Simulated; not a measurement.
# FeB4: one candidate of a structure search

Where does this trial cell of FeB4 go when cell and atoms are let free?

Program: an electronic-structure code. Level of theory: DFT PBE, scalar-relativistic, plane waves, PAW. These are calculated values, not measurements.

## Step 1: The structure to begin with

The structure is trigonal, space group P-3m1 (No. 164). Conventional cell: a = 3.082 Å, b = 3.082 Å, c = 5.273 Å, α = 90.00°, β = 90.00°, γ = 120.00°. Fe (site symmetry -3m) has 2 B at 1.93 Å in its first shell of neighbours. B (site symmetry 3m) has 3 B at 1.78 Å in its first shell of neighbours. Around B (site symmetry 3m) lie 4 B at 1.40 to 1.78 Å and 1 Fe at 1.93 Å.

Coordinates:

```xyz
5
Lattice="3.0819 0.0000 0.0000 -1.5410 2.6690 0.0000 0.0000 0.0000 5.2730" Properties=species:S:1:pos:R:3 pbc="T T T"
Fe    0.0000    0.0000    0.0000
B     0.0000    1.7794    1.8976
B     1.5410    0.8897    3.3755
B     0.0000    0.0000    1.9342
B     0.0000    0.0000    3.3388
```

A structure generator made this guess: random cell by space group and Wyckoff sites (P-3m1, No. 164). The dimensions are guesses.

## Step 2: Probe: one point on a coarse mesh

File input.yaml:

```yaml
crystal:
  lattice:
    - [3.08194616, 0.0, 0.0]
    - [-1.54097308, 2.66904367, 0.0]
    - [0.0, 0.0, 5.27303418]
  atoms:
    - { symbol: Fe, position: [0.0, 0.0, 0.0], spin: 4.0 }
    - { symbol: B, position: [0.33333333, 0.66666667, 0.35986511] }
    - { symbol: B, position: [0.66666667, 0.33333333, 0.64013489] }
    - { symbol: B, position: [0.0, 0.0, 0.36681132] }
    - { symbol: B, position: [0.0, 0.0, 0.63318868] }
basis:
  ecutwfc: 420
kpoints:
  mp_grid: { grid: [6, 6, 4] }
hamiltonian:
  xc: pbe
scf:
  occupations: { method: gaussian, width: 0.1 }
  lower_state_search: "off"
output:
  forces: true
  stress: true
  eigenvalues: true
  populations: true
magnetization:
  spin_polarized: true
```

The run is started by

```bash
$ dft run input.yaml --threads 1 --pin off --max-ram 2560MiB --backend cpu --events-out ev --progress --plain --runs-dir out
```

Output, cut to the lines that bear on the results:

```text
Warning: RAYON_NUM_THREADS=1 ignored (pool sized by the plan → 1); use --threads N
[...]
Pseudopotentials: kind: paw
Pseudopotential: Fe, paw, valence charge 16, recommended cutoff 420 eV (normal), Fe.paw
Pseudopotential: B, paw, valence charge 3, recommended cutoff 420 eV (normal), B.paw
Functional definition: PBE
[...]
Crystal: 5 atoms, lattice volume = 43.375 Å³
Basis set: ecut = 420 eV, 845 PW (Γ), exchange–correlation on 48×48×72 points (8 copies of the dense FFT grid, shifted against one another)
Bands: 21, of which v1, the nominal top of the filled ones, is band 14 counted from 1 (13 counted from 0)
Symmetry: 12 space group operations
Space group: P-3m1 (ITA 164), of the structure as read, at distance tolerance 3.5e-5 Å
[...]
  atom   5  B     -0.00000000    -0.00000000     7.60022584
[...]
--- Stress (GPa, compression-positive) ---
      -16.527866       0.000000      -0.000000
        0.000000     -16.527866       0.000000
       -0.000000       0.000000      56.860177
  P = ⅓ Tr σ = 7.9348 GPa (79.348 kbar)
--- Band table (eV; the first three rows and the last of 48) ---
  k-point 0 ↑: bands = ["-77.2127", "-43.2878", "-43.2878", "-43.1962", "-4.4981", "2.2449", "3.9627", "7.5917", "8.6153", "8.6153", "8.6448", "8.6448", "8.9261", "8.9261", "11.7083", "11.7083", "13.9014", "16.8411", "18.0502", "18.4019", "18.4019"]
[...]
--- Löwdin populations: 5 sites ---
  site symbol       q [e]    m [muB]
     0     Fe     15.1847     2.4537
     1      B      2.9920    -0.0327
     2      B      2.9920    -0.0327
     3      B      3.3379    -0.0229
     4      B      3.3379    -0.0229
  spilling = 0.005558 (of n_electrons = 28.000000)
```

Wall time 3.5 s (1 thread of Arm Neoverse V2, shared host); peak memory 0.31 GiB.

By site:

```csv
atom,moment in the atom's sphere (μB),Löwdin electrons
Fe1,2.22,15.18
B2,0.00,2.99
B3,0.00,2.99
B4,-0.01,3.34
B5,-0.01,3.34
```

The Löwdin counts miss 0.16 of the 28 electrons, which the atomic orbitals do not span, so they are no charges.

Read-out: pressure 7.9 GPa, largest force 7.60 eV/Å, gap on this mesh none (metal). A cheap, loose relaxation comes first.

## Step 3: Rough relaxation on the coarse mesh

Changes to input.yaml since step 2:

```diff
@@ -27 +27,6 @@
   spin_polarized: true
+relax:
+  adjacent_minimum: "off"
+  f_tol: 0.04
+  max_steps: 70
+  cell: { stress_tol: 0.4 }
```

The run is started by

```bash
$ dft run input.yaml --threads 1 --pin off --max-ram 2560MiB --backend cpu --events-out ev --progress --plain --runs-dir out
```

Output:

```text
Warning: RAYON_NUM_THREADS=1 ignored (pool sized by the plan → 1); use --threads N
Engine: dft, aarch64-unknown-linux-gnu
[... 4 set-up lines as earlier in the session ...]
  parameter kappa = 0.804
  parameter beta = 0.06672455060314922
  exchange = pbe_x(kappa = kappa, mu = beta*pi^2/3)
  correlation = pbe_c(beta = beta)
Crystal: 5 atoms, lattice volume = 43.375 Å³
Basis set: ecut = 420 eV, 845 PW (Γ), exchange–correlation on 48×48×72 points (8 copies of the dense FFT grid, shifted against one another)
Bands: 21, of which v1, the nominal top of the filled ones, is band 14 counted from 1 (13 counted from 0)
[... 2 set-up lines as earlier in the session ...]
Magnetic group: BNS 164.85 (UNI 1315), of the structure as read, at distance tolerance 3.5e-5 Å
k-points: 24 of 144
Non-local potential: Fe, projectors of the file, l = 0: 3, l = 1: 2, l = 2: 3, l = 3: 1
Non-local potential: B, projectors of the file, l = 0: 2, l = 1: 2, l = 2: 1
PAW form: soft (Blöchl's): semilocal exchange-correlation on the pseudo side does not see the compensation charge
PAW one-centre angular grid: Fe, 590 points (default); XC on 64 Gauss nodes
PAW one-centre angular grid: B, 110 points (default); XC on 64 Gauss nodes
Initial density: superposition of atomic densities (chi_scale 0.1, normalization cell)
Starting moments: Σ|m| = 4 μB on 1 of 5 sites
Initial wavefunctions: pseudopotential atomic-orbital guess
Functional: x = pbe(κ = 0.804, μ = 0.2195149727645171), c = pbe(β = 0.06672455060314922)
SCF iter   1: F=—  HF=-5102.373507 eV  |F-HF|=—  |Δ(HF+E_count)|=         —  Δρ=8.54e-2 (↑8.54e-2 ↓8.03e-2)  dr2=2.07e1  dr2_m=1.26e-1  M=3.596 μB ∫|m|=3.818 μB  β_m=0.30  ethr=3.10e-3  ⟨swp⟩=5.6  Hψ=4264  notcnv=0
preconditioner: auto → Kerker (q_TF=auto, 2.536 Å⁻¹)  [metal: Δε(μ)=0.010 eV  Ē_g=9.655 eV  σ=0.100 eV  W_gap=0.05  n_scr=10 (ndim 8)  ℏωp=25.2 eV  f_vac=0.000  D(μ)=1.92/eV (n_scr^D=22)]
spin=Collinear: Kerker preconditioning applied to the charge; magnetization (m = ρ↑ − ρ↓) channel mixes plain (no charge-response kernel on spin).
SCF iter   2: F=—  HF=-5100.367016 eV  |F-HF|=—  |Δ(HF+E_count)|=    2.01e0  Δρ=8.17e-2 (↑4.04e-2 ↓8.17e-2)  dr2=4.17e0  dr2_m=7.34e-1  M=2.769 μB ∫|m|=3.076 μB  β_m=0.30  ethr=3.10e-3  ⟨swp⟩=3.0  Hψ=2387  notcnv=0  defer=90
Mixer restart at iter 2: flushing history
spin-set hold released at iteration 2 (the charge has settled, or the pull on large starting moments outlasts its swing): the magnetisation degrees of freedom join the quasi-Newton model from the next iteration; the mixer history was flushed
SCF iter   3: F=—  HF=-5099.729514 eV  |F-HF|=—  |Δ(HF+E_count)|=   6.38e-1  Δρ=4.48e-2 (↑4.48e-2 ↓3.06e-2)  dr2=3.24e0  dr2_m=1.78e-1  M=2.966 μB ∫|m|=3.330 μB  β_m=0.36  ethr=3.10e-3  ⟨swp⟩=3.0  Hψ=2154  notcnv=0  defer=100
SCF iter   4: F=—  HF=-5099.438628 eV  |F-HF|=—  |Δ(HF+E_count)|=   2.91e-1  Δρ=6.00e-2 (↑2.25e-2 ↓6.00e-2)  dr2=1.36e0  dr2_m=5.15e-1  M=2.521 μB ∫|m|=2.906 μB  β_m=0.27  ethr=3.10e-3  ⟨swp⟩=2.1  Hψ=1491  notcnv=0  defer=97
SCF iter   5: F=—  HF=-5099.269118 eV  |F-HF|=—  |Δ(HF+E_count)|=   1.70e-1  Δρ=3.23e-2 (↑1.61e-2 ↓3.23e-2)  dr2=2.74e-1  dr2_m=2.05e-1  M=2.466 μB ∫|m|=2.866 μB  β_m=0.64  ethr=3.10e-3  ⟨swp⟩=2.4  Hψ=1712  notcnv=0  defer=93
SCF iter   6: F=—  HF=-5099.263007 eV  |F-HF|=—  |Δ(HF+E_count)|=   6.11e-3  Δρ=3.52e-3 (↑3.52e-3 ↓3.24e-3)  dr2=2.68e-3  dr2_m=3.99e-3  M=2.357 μB ∫|m|=2.719 μB  β_m=0.82  ethr=9.78e-4  ⟨swp⟩=2.4  Hψ=1564  notcnv=0  defer=94
SCF iter   7: F=—  HF=-5099.265328 eV  |F-HF|=—  |Δ(HF+E_count)|=   2.32e-3  Δρ=2.46e-3 (↑2.46e-3 ↓1.44e-3)  dr2=5.84e-3  dr2_m=1.79e-4  M=2.344 μB ∫|m|=2.696 μB  β_m=0.91  ethr=9.56e-6  ⟨swp⟩=2.2  Hψ=1535  notcnv=0  defer=94
SCF iter   8: F=—  HF=-5099.265349 eV  |F-HF|=—  |Δ(HF+E_count)|=   2.08e-5  Δρ=1.24e-3 (↑6.56e-4 ↓1.24e-3)  dr2=1.79e-3  dr2_m=4.26e-5  M=2.314 μB ∫|m|=2.657 μB  β_m=0.95  ethr=9.56e-6  ⟨swp⟩=1.7  Hψ=1147  notcnv=0  defer=94
SCF iter   9: F=—  HF=-5099.265370 eV  |F-HF|=—  |Δ(HF+E_count)|=   2.07e-5  Δρ=1.21e-3 (↑5.29e-4 ↓1.21e-3)  dr2=1.58e-3  dr2_m=5.00e-5  M=2.315 μB ∫|m|=2.657 μB  β_m=0.98  ethr=6.40e-6  ⟨swp⟩=1.0  Hψ=924  notcnv=0  defer=94
SCF iter  10: F=—  HF=-5099.265278 eV  |F-HF|=—  |Δ(HF+E_count)|=   9.13e-5  Δρ=7.57e-5 (↑7.02e-5 ↓7.57e-5)  dr2=8.55e-7  dr2_m=1.99e-6  M=2.320 μB ∫|m|=2.662 μB  β_m=0.99  ethr=5.63e-6  ⟨swp⟩=1.0  Hψ=915  notcnv=0  defer=94
SCF iter  11: F=—  HF=-5099.265289 eV  |F-HF|=—  |Δ(HF+E_count)|=   1.06e-5  Δρ=6.51e-5 (↑6.51e-5 ↓2.34e-5)  dr2=2.57e-6  dr2_m=3.20e-7  M=2.319 μB ∫|m|=2.661 μB  β_m=0.99  ethr=3.05e-9  ⟨swp⟩=2.2  Hψ=1679  notcnv=0  defer=94
SCF iter  12: F=—  HF=-5099.265289 eV  |F-HF|=—  |Δ(HF+E_count)|=   1.86e-8  Δρ=1.46e-5 (↑4.67e-6 ↓1.46e-5)  dr2=1.47e-7  dr2_m=2.03e-8  M=2.319 μB ∫|m|=2.660 μB  β_m=1.00  ethr=3.05e-9  ⟨swp⟩=2.1  Hψ=1194  notcnv=0  defer=94
SCF iter  13: F=-5099.265289 eV  HF=-5099.265289 eV  |F-HF|=2.70e-9  |Δ(HF+E_count)|=  6.49e-10  Δρ=2.16e-6 (↑2.16e-6 ↓1.82e-6)  dr2=5.45e-9  dr2_m=5.60e-10  M=2.319 μB ∫|m|=2.660 μB  ethr=3.57e-10  ⟨swp⟩=9.4  Hψ=3972  notcnv=0
SCF 1 converged in 13 iterations: F = -5099.265289 eV  dr2 = 5.45e-9
relax step   1: F+E_penalty+E_count = -5099.26528882 eV  Δ(F+E_penalty+E_count) = +0.000e0 eV  max|allowed force component| = 7.600e0 eV/Å  Δτ_max = 0.0000 Å  P = +7.935 GPa  Ω = 43.375 Å³  (13 SCF iters, dr2 threshold 1.00e-7 eV, accepted)
[... from here on, the SCF cycles and remarks between the steps are left out ...]
relax step   2: F+E_penalty+E_count = -5101.39431221 eV  Δ(F+E_penalty+E_count) = -2.129e0 eV  max|allowed force component| = 2.332e0 eV/Å  Δτ_max = 0.1951 Å  P = +3.211 GPa  Ω = 42.147 Å³  energy of the carried Pulay correction = +2.069e-3 eV  (11 SCF iters, dr2 threshold 5.00e-7 eV, accepted)
relax step   3: F+E_penalty+E_count = -5102.21525932 eV  Δ(F+E_penalty+E_count) = -8.209e-1 eV  max|allowed force component| = 1.397e0 eV/Å  Δτ_max = 0.1949 Å  P = +3.308 GPa  Ω = 41.157 Å³  energy of the carried Pulay correction = +3.780e-3 eV  (12 SCF iters, dr2 threshold 5.00e-7 eV, accepted)
relax step   4: F+E_penalty+E_count = -5102.63767596 eV  Δ(F+E_penalty+E_count) = -4.224e-1 eV  max|allowed force component| = 5.522e-1 eV/Å  Δτ_max = 0.1952 Å  P = +3.350 GPa  Ω = 40.652 Å³  energy of the carried Pulay correction = +4.668e-3 eV  (12 SCF iters, dr2 threshold 5.00e-7 eV, accepted)
relax step   5: F+E_penalty+E_count = -5102.66198891 eV  Δ(F+E_penalty+E_count) = -2.431e-2 eV  max|allowed force component| = 8.094e-1 eV/Å  Δτ_max = 0.1592 Å  P = -3.871 GPa  Ω = 41.303 Å³  energy of the carried Pulay correction = +3.524e-3 eV  (12 SCF iters, dr2 threshold 5.00e-7 eV, accepted)
relax step   6: F+E_penalty+E_count = -5102.73722431 eV  Δ(F+E_penalty+E_count) = -7.524e-2 eV  max|allowed force component| = 2.415e-1 eV/Å  Δτ_max = 0.0893 Å  P = -1.213 GPa  Ω = 40.975 Å³  energy of the carried Pulay correction = +4.097e-3 eV  (11 SCF iters, dr2 threshold 5.00e-7 eV, accepted)
relax step   7: F+E_penalty+E_count = -5102.74304659 eV  Δ(F+E_penalty+E_count) = -5.822e-3 eV  max|allowed force component| = 3.517e-2 eV/Å  Δτ_max = 0.0213 Å  P = +1.340 GPa  Ω = 40.518 Å³  energy of the carried Pulay correction = +4.904e-3 eV  (7 SCF iters, dr2 threshold 5.00e-7 eV, accepted)
relax step   8: F+E_penalty+E_count = -5102.74350501 eV  Δ(F+E_penalty+E_count) = -4.584e-4 eV  max|allowed force component| = 6.397e-2 eV/Å  Δτ_max = 0.0022 Å  P = -1.365 GPa  Ω = 40.895 Å³  energy of the carried Pulay correction = +4.238e-3 eV  (9 SCF iters, dr2 threshold 5.00e-7 eV, accepted)
relax step   9: F+E_penalty+E_count = -5102.74536518 eV  Δ(F+E_penalty+E_count) = -1.860e-3 eV  max|allowed force component| = 1.776e-2 eV/Å  Δτ_max = 0.0022 Å  P = +0.119 GPa  Ω = 40.635 Å³  energy of the carried Pulay correction = +4.697e-3 eV  (8 SCF iters, dr2 threshold 5.00e-7 eV, accepted)
relax step  10: F+E_penalty+E_count = -5102.74852080 eV  Δ(F+E_penalty+E_count) = -3.156e-3 eV  max|allowed force component| = 2.687e-2 eV/Å  Δτ_max = 0.0000 Å  P = +0.209 GPa  Ω = 40.635 Å³  stress off target by 5.12e-1 GPa  SCF on the basis re-selected at this cell (its energy is not comparable with the rows above)  (7 SCF iters)
relax step  11: F+E_penalty+E_count = -5102.74857877 eV  Δ(F+E_penalty+E_count) = -5.797e-5 eV  max|allowed force component| = 1.773e-3 eV/Å  Δτ_max = 0.0014 Å  P = +0.002 GPa  Ω = 40.661 Å³  energy of the carried Pulay correction = -4.825e-5 eV  (6 SCF iters, dr2 threshold 5.00e-7 eV, accepted)
relax step  12: F+E_penalty+E_count = -5102.74862466 eV  Δ(F+E_penalty+E_count) = -4.589e-5 eV  max|allowed force component| = 1.677e-3 eV/Å  Δτ_max = 0.0000 Å  P = +0.003 GPa  Ω = 40.661 Å³  stress off target by 3.10e-2 GPa  SCF on the basis re-selected at this cell (its energy is not comparable with the rows above)  (6 SCF iters)
basis re-selected at this cell: Δ(F+E_penalty+E_count) = -4.589e-5 eV, ΔP = +0.001 GPa vs the last step (what re-selecting the basis moved, of the pressure what is left beyond the Pulay correction that the steps carried, after the strain that the cell walked since its last selection, with what the two solves' SCF thresholds leave and, on support functions, any second-order correction that the steps lacked; it is no measure of the basis error at this ecutwfc). This SCF's stress stands 3.10e-2 GPa from its target on what of the cell is left free (relax.cell.stress_tol is 4.00e-1 GPa) and its largest allowed force component is 1.68e-3 eV/Å (relax.f_tol is 4.00e-2 eV/Å): within both
SCF converged after 6 iterations
Magnetization: 1.2069 μB (14.6035 up, 13.3965 down)
Absolute magnetization: 1.4802 μB (∫|ρ↑−ρ↓|, with the PAW one-centre terms)
Spin contamination: 0.0671 ħ² per cell (⟨S²⟩ above its minimum at these occupations)
Per-site moments (μB) at R_I (Å): [(1.223720848795808, 0.8274026877702227), (-0.0240488506666483, 0.7416246345328302), (-0.024048850666648525, 0.7416246345328308), (-0.002697536841264748, 0.6879991602558118), (-0.0026975368412648078, 0.6879991602558118)]
Free energy (F): -5102.748625 eV
Harris-Foulkes:  -5102.748625 eV  (|F-HF|=1.41e-10)
Internal energy: -5102.738157 eV  (E = F + TS)
E sigma→0 (E₀):  -5102.743391 eV
Entropy (-TS):   -0.010467 eV (-2.093 meV/atom)
Fermi energy:    11.440699 eV
--- Per-component energies (eV) ---
  E_band       = -267.510035
  E_kinetic    = 544.623708
  E_local      = -3501.806118  (includes V_loc(G=0)·N_el)
  E_nonlocal   = 260.847879
  E_hartree    = 1518.597434
  E_xc         = -246.623710
  E_vxc        = -304.730458  (∫ρ·V_xc dr)
  E_paw        = -1677.113969  (= ΣΔE_a)
  E_vpaw       = -303.641481  (= ΣTr[D̂ρ^β])
  E_aug_tail   = 0.000826  (compensation charges beyond the density's cutoff)
  E_ewald      = -2001.264205
  E_smearing   = -0.010467  (= −TS)
  E_closure    = 0.000000  (closes the sum)
  Σ components = -5102.748625   (vs F -5102.748625, Δ=0.00e0)
--- Forces (eV/Å), atoms counted from 1 ---
  atom   1  Fe     0.00000000    -0.00000000     0.00000000
  atom   2  B     -0.00000000    -0.00000000     0.00103036
  atom   3  B      0.00000000    -0.00000000    -0.00103036
  atom   4  B      0.00000000    -0.00000000    -0.00167745
  atom   5  B      0.00000000     0.00000000     0.00167745
  max |Σ_I F_I| component: 4.63e-17 eV/Å
--- Stress (GPa, compression-positive) ---
       -0.011252       0.000000       0.000000
        0.000000      -0.011252       0.000000
        0.000000       0.000000       0.031010
  P = ⅓ Tr σ = 0.0028 GPa (0.028 kbar)
--- Band table (eV; the first three rows and the last of 48) ---
  k-point 0 ↑: bands = ["-76.7308", "-42.9531", "-42.6695", "-42.6695", "-1.9734", "0.9279", "3.2897", "7.1853", "8.4744", "8.4744", "9.2977", "9.2977", "12.8856", "12.8856", "12.9523", "14.8570", "15.5643", "15.5643", "19.1826", "19.1826", "20.9272"]
  k-point 1 ↑: bands = ["-76.7308", "-42.9531", "-42.6695", "-42.6695", "-1.7334", "0.1057", "4.3803", "6.9786", "8.4553", "8.4553", "9.2764", "9.2764", "11.6770", "13.2328", "13.2328", "15.0875", "15.0875", "15.8263", "19.3951", "19.3951", "20.7818"]
  k-point 2 ↑: bands = ["-76.7308", "-42.9531", "-42.6695", "-42.6695", "-1.1738", "-0.8257", "5.8337", "6.2361", "8.4360", "8.4360", "9.2575", "9.2575", "10.7641", "14.0111", "14.0111", "14.1986", "14.1986", "16.3821", "19.6018", "19.6018", "20.6269"]
  k-point 23 ↓: bands = ["-75.2147", "-41.6697", "-41.1617", "-41.1617", "4.1146", "4.2530", "4.4555", "4.4555", "6.0499", "6.0499", "9.2230", "9.2230", "9.4016", "11.3455", "11.3455", "11.8004", "14.9881", "14.9881", "19.3313", "19.3313", "20.1965"]
--- Relaxed structure (10 steps of the walk, 10 accepted, 2 SCFs on fresh bases) ---
  F+E_penalty+E_count = -5102.74862466 eV   max|allowed force component| = 1.677e-3 eV/Å   (the final SCF, on the basis selected at the relaxed cell)
  cell:  # Å, volume = 40.6615 Å³
    - [2.87521495248644, -8.72828406919068e-34, -2.283534474948648e-18]
    - [-1.43760747624322, 2.490009190194125, 1.1417672374743174e-18]
    - [-3.906997302095947e-18, -2.0738429897666988e-32, 5.679526147384867]
  atoms:
    - { symbol: Fe, position: [5.806957057122219e-34, 5.760617895563757e-34, 3.947761573531407e-19] }
    - { symbol: B, position: [0.3333333333333333, 0.6666666666666666, 0.2315963891046848] }
    - { symbol: B, position: [0.6666666666666666, 0.3333333333333333, 0.7684036108953156] }
    - { symbol: B, position: [1.7277737231166716e-18, 3.8364031496551844e-34, 0.35316761391236184] }
    - { symbol: B, position: [-1.7277737231166718e-18, -8.881453686584199e-34, 0.646832386087638] }
--- Löwdin populations: 5 sites ---
  site symbol       q [e]    m [muB]
     0     Fe     15.2641     1.3036
     1      B      3.2059    -0.0532
     2      B      3.2059    -0.0532
     3      B      3.1092     0.0081
     4      B      3.1092     0.0081
  spilling = 0.003770 (of n_electrons = 28.000000)
```

It took 35 s on 1 thread of Arm Neoverse V2, shared host; peak memory 0.33 GiB.

Relaxation path:

| step | energy from step 1 (eV/cell) | largest force component (eV/Å) | pressure (GPa) | volume (Å³) |
| --- | --- | --- | --- | --- |
| 1 | 0.0000 | 7.6002 | 7.93 | 43.38 |
| 2 | -2.1290 | 2.3321 | 3.21 | 42.15 |
| 3 | -2.9500 | 1.3971 | 3.31 | 41.16 |
| 4 | -3.3724 | 0.5522 | 3.35 | 40.65 |
| 5 | -3.3967 | 0.8094 | -3.87 | 41.30 |
| 6 | -3.4719 | 0.2415 | -1.21 | 40.98 |
| 7 | -3.4778 | 0.0352 | 1.34 | 40.52 |
| 8 | -3.4782 | 0.0640 | -1.36 | 40.90 |
| 9 | -3.4801 | 0.0178 | 0.12 | 40.64 |
| 10 | -3.4832 | 0.0269 | 0.21 | 40.64 |
| 11 | -3.4833 | 0.0018 | 0.00 | 40.66 |
| 12 | -3.4833 | 0.0017 | 0.00 | 40.66 |

Step 1 is the start. Steps 10, 12 each repeat the geometry before them on a plane-wave basis chosen anew, so the energy can jump there without any move.

|  | before | after | change |
| --- | --- | --- | --- |
| a (Å) | 3.082 | 2.875 | -6.7 % |
| b (Å) | 3.082 | 2.875 | -6.7 % |
| c (Å) | 5.273 | 5.680 | +7.7 % |
| volume (Å³/atom) | 8.68 | 8.13 | -6.3 % |
| shortest distance (Å) | 1.405 | 1.668 | +18.7 % |
| space group (0.01 Å) | P-3m1 | P-3m1 | same |

The run keeps the 12 symmetry operations of the start, so it could not have lowered the symmetry.

Per atom:

```csv
atom,moment in the atom's sphere (μB),Löwdin electrons
Fe1,1.22,15.26
B2,-0.02,3.21
B3,-0.02,3.21
B4,0.00,3.11
B5,0.00,3.11
```

(Part 1 of 3 ends here.)
